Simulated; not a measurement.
Task: energies of removing a hydrogen of CH6BNO, SMILES NCBO, with the program's Python interface. Give the script and its output. Use (for the species named): MP2, 6-31G* basis, multiplicity 1.

```xyz
10

N    -1.2236   -0.1940   -0.7367
C    -0.3647   -0.8160    0.1806
B     0.7686    0.1685    0.6622
O     1.8239    0.7385   -0.2865
H    -0.7326    0.1631   -1.6054
H    -1.6813    0.7114   -0.2867
H     0.1232   -1.6925   -0.3114
H    -0.8952   -1.1517    1.0572
H     0.9173    0.4324    1.8679
H     1.3476    1.5891   -0.5384
```

`ch6bno.py`
```python
import dft as az
from ase import Atoms


def energy_of(molecule, charge=0, unpaired=0):
    calc = molecule.calculation().basis(gaussian="6-31G*").correlation("mp2")
    if charge:
        calc = calc.charge(charge)
    if unpaired:
        calc = calc.spin("collinear", total=unpaired)
    return calc.run(threads=1, backend="cpu").report["free_energy_ev"]

def without(molecule, index):
    rest = az.Crystal.molecule()
    for i, site in enumerate(molecule.cartesian_sites):
        if i != index:
            rest = rest.atom(site.symbol, site.position_ang)
    return rest


def main() -> None:
    atoms = Atoms(["N", "C", "B", "O", "H", "H", "H", "H", "H", "H"], positions=[
        [-1.2236, -0.194, -0.7367],
        [-0.3647, -0.816, 0.1806],
        [0.7686, 0.1685, 0.6622],
        [1.8239, 0.7385, -0.2865],
        [-0.7326, 0.1631, -1.6054],
        [-1.6813, 0.7114, -0.2867],
        [0.1232, -1.6925, -0.3114],
        [-0.8952, -1.1517, 1.0572],
        [0.9173, 0.4324, 1.8679],
        [1.3476, 1.5891, -0.5384],
    ])
    ch6bno = az.Crystal.molecule_from_ase(atoms)

    whole = energy_of(ch6bno, 0)
    hydrogen = energy_of(az.Crystal.molecule().atom("H", (0, 0, 0)), 0, 1)
    print(f"E(molecule) = {whole:.5f} eV, E(H) = {hydrogen:.5f} eV")
    for index in [5, 7, 8]:
        radical = energy_of(without(ch6bno, index), 0, 1)
        print(f"H{index}: homolysis {96.485332 * (radical + hydrogen - whole):.1f} kJ/mol")


if __name__ == "__main__":
    main()
```

Output of `python ch6bno.py`:
```text
E(molecule) = -5330.06038 eV, E(H) = -13.55761 eV
H5: homolysis 372.8 kJ/mol
H7: homolysis 423.8 kJ/mol
H8: homolysis 406.2 kJ/mol
```

Total energies depend on the basis set; only differences at equal settings carry meaning. The geometry is a force-field or estimated start, not a minimum of this method, and the basis set is short of its limit. All parts are taken at fixed geometry, without zero-point energy. It ran for 3.6 s on 1 thread of Arm Neoverse V1, on a shared host, peak memory 0.19 GiB.
